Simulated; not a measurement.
# Ti (bcc type): how the settings move a single-point run

How sensitive is a single-point run of Ti (bcc type) to its settings? A reference run comes first, then one run with altered input.

Computed with an electronic-structure code (reference: DFT, LDA, all-electron PAW with datasets made for the crystal, scalar-relativistic, unless a step's input says otherwise).

## Step 1: The starting structure

Symmetry: Im-3m, No. 229, cubic system. The conventional cell has a = 2.988 Å, b = 2.988 Å, c = 2.988 Å, α = 90.00°, β = 90.00°, γ = 90.00°. Ti (site symmetry m-3m) has 8 Ti at 2.59 Å in its first shell of neighbours.

As a file:

```xyz
1
Lattice="-1.4942 1.4942 1.4942 1.4942 -1.4942 1.4942 1.4942 1.4942 -1.4942" Properties=species:S:1:pos:R:3 pbc="T T T"
Ti    0.0000    0.0000    0.0000
```

## Step 2: Reference

Contents of input.yaml:

```yaml
crystal:
  lattice:
    - [-1.4942227893, 1.4942227893, 1.4942227893]
    - [1.4942227893, -1.4942227893, 1.4942227893]
    - [1.4942227893, 1.4942227893, -1.4942227893]
  atoms:
    - { symbol: Ti, position: [0.0, 0.0, 0.0] }
kpoints:
  mp_grid: { grid: [19, 19, 19] }
scf:
  occupations: { method: fermi_dirac, width: 0.08 }
hamiltonian:
  xc: lda
  pseudopotentials: { kind: all_electron, datasets: crystal }
output:
  forces: true
  stress: true
  eigenvalues: true
```

Command:

```bash
dft run input.yaml --threads 1 --pin off --max-ram 2048MiB --backend cpu --events-out ev --progress --plain --runs-dir out
```

The main lines of its log:

```text
[...]
Basis set: ecut = 340 eV, 201 PW (Γ)
[...]
k-points: 220 of 6859
[...]
SCF iter   1: F=—  HF=-23184.006702 eV  |F-HF|=—  |Δ(HF+E_count)|=         —  Δρ=5.65e-2  dr2=3.81e-1  ethr=9.43e-3  ⟨swp⟩=2.2  Hψ=9828  notcnv=0
preconditioner: auto → none  [metal: Δε(μ)=0.030 eV  Ē_g=7.619 eV  σ=0.080 eV  W_gap=0.09  n_scr=0 (ndim 8)  ℏωp=20.3 eV  f_vac=0.000  D(μ)=1.52/eV (n_scr^D=18)]
[...]
SCF iter   2: F=—  HF=-23183.835882 eV  |F-HF|=—  |Δ(HF+E_count)|=   1.71e-1  Δρ=6.57e-3  dr2=3.06e-3  ethr=7.00e-5  ⟨swp⟩=2.5  Hψ=7981  notcnv=0  defer=12
[...]
SCF iter   6: F=—  HF=-23183.804900 eV  |F-HF|=—  |Δ(HF+E_count)|=   5.50e-9  Δρ=3.25e-5  dr2=9.84e-8  ethr=4.10e-8  ⟨swp⟩=2.8  Hψ=2419  notcnv=0  defer=2
SCF iter   7: F=-23183.804900 eV  HF=-23183.804900 eV  |F-HF|=1.04e-9  |Δ(HF+E_count)|=   6.34e-9  Δρ=3.45e-6  dr2=1.35e-9  ethr=2.46e-9  ⟨swp⟩=2.5  Hψ=2211  notcnv=0  defer=3
[...]
SCF converged after 7 iterations
Free energy (F): -23183.804901 eV
[...]
E sigma→0 (E₀):  -23183.788413 eV
[...]
Fermi energy:    17.949708 eV
[...]
  P = ⅓ Tr σ = 27.1704 GPa (271.704 kbar)
[...]
```

Run time: 5.8 s. Hardware: 1 thread of Arm Neoverse V1, shared host; peak memory 0.34 GiB.

## Step 3: Variant: occupations.method cold, occupations.width 0.025

Edit input.yaml of step 2 so:

```diff
@@ -10,3 +10,3 @@
 scf:
-  occupations: { method: fermi_dirac, width: 0.08 }
+  occupations: { method: cold, width: 0.025 }
 hamiltonian:
```

Command:

```bash
dft run input.yaml --threads 1 --pin off --max-ram 2048MiB --backend cpu --events-out ev --progress --plain --runs-dir out
```

The log of the run:

```text
hamiltonian.pseudopotentials.datasets: crystal makes datasets for this crystal and solves the spheres of its atoms anew in each pass: cutoff 340.0 eV, the density's 1360.0 eV; for an error of 0.50 meV an atom under PBE, 0.5 meV for the cell; an energy difference from a run of another recipe may be off by several times the error for the cell, under r2SCAN by more, where some 0.1 meV an atom stays at smaller errors; Ti in spheres of 1.291 Å, 4 of its electrons in bands, 8 on its site; only band paths and densities of states list, in semicore columns, the levels of the semicore shells that are solved separately: 3s of Ti, 3p of Ti
band count auto-derived: 7 (N_el = 4.0; filled up to band 2; 6 by the electrons, moments and atoms)
Engine: dft
Pseudopotentials: kind: all_electron
Pseudopotential: Ti, paw, valence charge 12, recommended cutoff 340 eV (normal), Koelling and Harmon's equation, gaussian nucleus
Functional definition: SPW92
  exchange = slater_x
  correlation = pw_c
Crystal: 1 atoms, lattice volume = 13.345 Å³
Basis set: ecut = 340 eV, 201 PW (Γ)
Bands: 7, of which v1, the nominal top of the filled ones, is band 2 counted from 1 (1 counted from 0)
Symmetry: 48 space group operations
Space group: Im-3m (ITA 229), of the structure as read, at distance tolerance 2.4e-5 Å
k-points: 220 of 6859
Non-local potential: Ti, projectors of the file, l = 0: 1, l = 1: 1, l = 2: 2
PAW form: soft (Blöchl's): semilocal exchange-correlation on the pseudo side does not see the compensation charge
PAW one-centre angular grid: Ti, 590 points (default); XC on its mesh's 1931 points in the sphere
Initial density: superposition of atomic densities (neutral atoms: chi_scale 0, normalization atom)
Initial wavefunctions: pseudopotential atomic-orbital guess
Functional: x = slater, c = lda
iter 1 solved again at ethr=9.45e-3 eV; its pass at ethr=1.00e-1 eV (dr2=3.78e-1 eV) is discarded
SCF iter   1: F=—  HF=-23183.991246 eV  |F-HF|=—  |Δ(HF+E_count)|=         —  Δρ=5.65e-2  dr2=3.82e-1  ethr=9.45e-3  ⟨swp⟩=2.2  Hψ=9827  notcnv=0
preconditioner: auto → none  [metal: Δε(μ)=0.014 eV  Ē_g=7.617 eV  σ=0.025 eV  W_gap=0.35  n_scr=0 (ndim 8)  ℏωp=20.3 eV  f_vac=0.000  D(μ)=1.02/eV (n_scr^D=12)]
iter 2 solved again at ethr=6.54e-5 eV; its pass at ethr=9.45e-3 eV (dr2=2.62e-3 eV) is discarded
SCF iter   2: F=—  HF=-23183.818338 eV  |F-HF|=—  |Δ(HF+E_count)|=   1.73e-1  S|Δr|=    0.00e0  Δρ=6.48e-3  dr2=2.88e-3  ethr=6.54e-5  ⟨swp⟩=2.9  Hψ=8331  notcnv=0  defer=41
SCF iter   3: F=—  HF=-23183.795710 eV  |F-HF|=—  |Δ(HF+E_count)|=   2.26e-2  S|Δr|=    0.00e0  Δρ=2.97e-3  dr2=7.46e-4  ethr=6.54e-5  ⟨swp⟩=3.4  Hψ=3880  notcnv=0  defer=34
SCF iter   4: F=—  HF=-23183.787414 eV  |F-HF|=—  |Δ(HF+E_count)|=   8.30e-3  S|Δr|=    0.00e0  Δρ=7.37e-4  dr2=4.41e-5  ethr=1.86e-5  ⟨swp⟩=3.1  Hψ=3064  notcnv=0  defer=39
SCF iter   5: F=—  HF=-23183.787347 eV  |F-HF|=—  |Δ(HF+E_count)|=   6.72e-5  S|Δr|=    0.00e0  Δρ=1.18e-4  dr2=8.35e-7  ethr=1.10e-6  ⟨swp⟩=2.9  Hψ=3928  notcnv=0  defer=8
SCF iter   6: F=-23183.787347 eV  HF=-23183.787347 eV  |F-HF|=2.32e-9  |Δ(HF+E_count)|=   6.14e-8  S|Δr|=    0.00e0  Δρ=2.13e-5  dr2=2.72e-8  ethr=2.09e-8  ⟨swp⟩=2.8  Hψ=2261  notcnv=0  defer=14
SCF 1 converged in 6 iterations: F = -23183.787348 eV  dr2 = 2.72e-8
  Residual-converged pass: ⟨swp⟩=4.6  Hψ=2956  notcnv=0  max |occ|·‖R‖ = 3.7e-6 eV (tolerance 3.7e-6 eV)  dr2=2.69e-8  dr2_onsite=2.01e-8  max |Δocc| = 2.1e-8
SCF converged after 6 iterations
Stability not checked: this state was not tested for a lower state beside it, because cold or Methfessel-Paxton smearing, or corrected tetrahedra, fill the levels in a way that the test cannot read (fill_not_monotonic; see scf.lower_state_search)
Free energy (F): -23183.787348 eV
Harris-Foulkes:  -23183.787348 eV  (|F-HF|=2.32e-9)
Internal energy: -23183.787226 eV  (E = F + TS)
E sigma→0 (E₀):  -23183.787307 eV
Entropy (-TS):   -0.000122 eV (-0.122 meV/atom)
Past the cutoff: the bands carry plane waves up to 1.75 times it, of which those up to 1.5 times it add -0.000079 eV an atom, each by itself; the spheres take 0.000044 eV an atom off the energy for waves past 1.75 times it
By the cutoff:   a pressure is off by up to 0.008 GPa (1.2 times the spheres' own share and the shells' term, over an atom's volume, and 0.004 GPa: a bound that held against runs at twice the plane waves)
Past the cutoffs: a stress includes 0.0022 GPa for waves and charges beyond them, in addition to the slope of what the spheres take
In the spheres:  the bands' charges fall short by 2.6e-7 e at most (sound up to 1e-3), those of shells solved beside the bands by 1.3e-7 e (sound up to 5e-4)
Fermi energy:    17.952967 eV
--- Per-component energies (eV) ---
  The terms above E_closure are by the made datasets' own strengths, without shells solved beside the bands.
--- Forces (eV/Å), atoms counted from 1 ---
  atom   1  Ti     0.00000000     0.00000000    -0.00000000
  max |Σ_I F_I| component: 1.34e-31 eV/Å
--- Stress (GPa, compression-positive) ---
       26.914191       0.000000       0.000000
        0.000000      26.914191       0.000000
        0.000000       0.000000      26.914191
  P = ⅓ Tr σ = 26.9142 GPa (269.142 kbar)
  It holds what live shells' own plane waves past their cutoff add
--- Band table (eV; the first three rows and the last of 220) ---
  k-point 0: bands = ["11.7643", "19.0931", "19.0931", "19.0931", "21.5331"]
  k-point 1: bands = ["11.8876", "19.0288", "19.0771", "19.1921", "21.4511"]
  k-point 2: bands = ["12.2451", "18.8477", "19.0086", "19.4842", "21.2625"]
  k-point 219: bands = ["14.7851", "14.7964", "23.1768", "23.1768", "23.2753"]
```

Wall time 5.3 s (1 thread of Arm Neoverse V1, shared host); peak memory 0.34 GiB.

Changing the smearing moves the energy by +1.1 meV/atom (σ→0 values). Cost: 6 SCF cycles against 7.

## Step 4: Comparison

```
                                                run     ending        energy change  pressure (GPa)  gap (eV)  force (eV/Å)  cycles   time
                                          reference  converged                    0            27.2      0.00          0.00       7  5.8 s
1: occupations.method cold, occupations.width 0.025  converged  +1.1 meV/atom (σ→0)            26.9      0.00          0.00       6  5.3 s
```

Residual by cycle in the longest SCF loop of each run; runs are numbered as in the table. The quantity is the density residual dr2, in eV.

```
cycle  reference    run 1
    1      0.381    0.382
    2    0.00306  0.00288
    3     7.8e-4   7.5e-4
    4     6.4e-5   4.4e-5
    5     1.6e-6   8.4e-7
    6     9.8e-8   2.7e-8
    7     1.4e-9        -
```

Changing the smearing moves the energy by +1.1 meV/atom (σ→0 values). Cost: 6 SCF cycles against 7. The structure is not at rest: the sound run finds 27 GPa, so these are no properties of the relaxed crystal. 
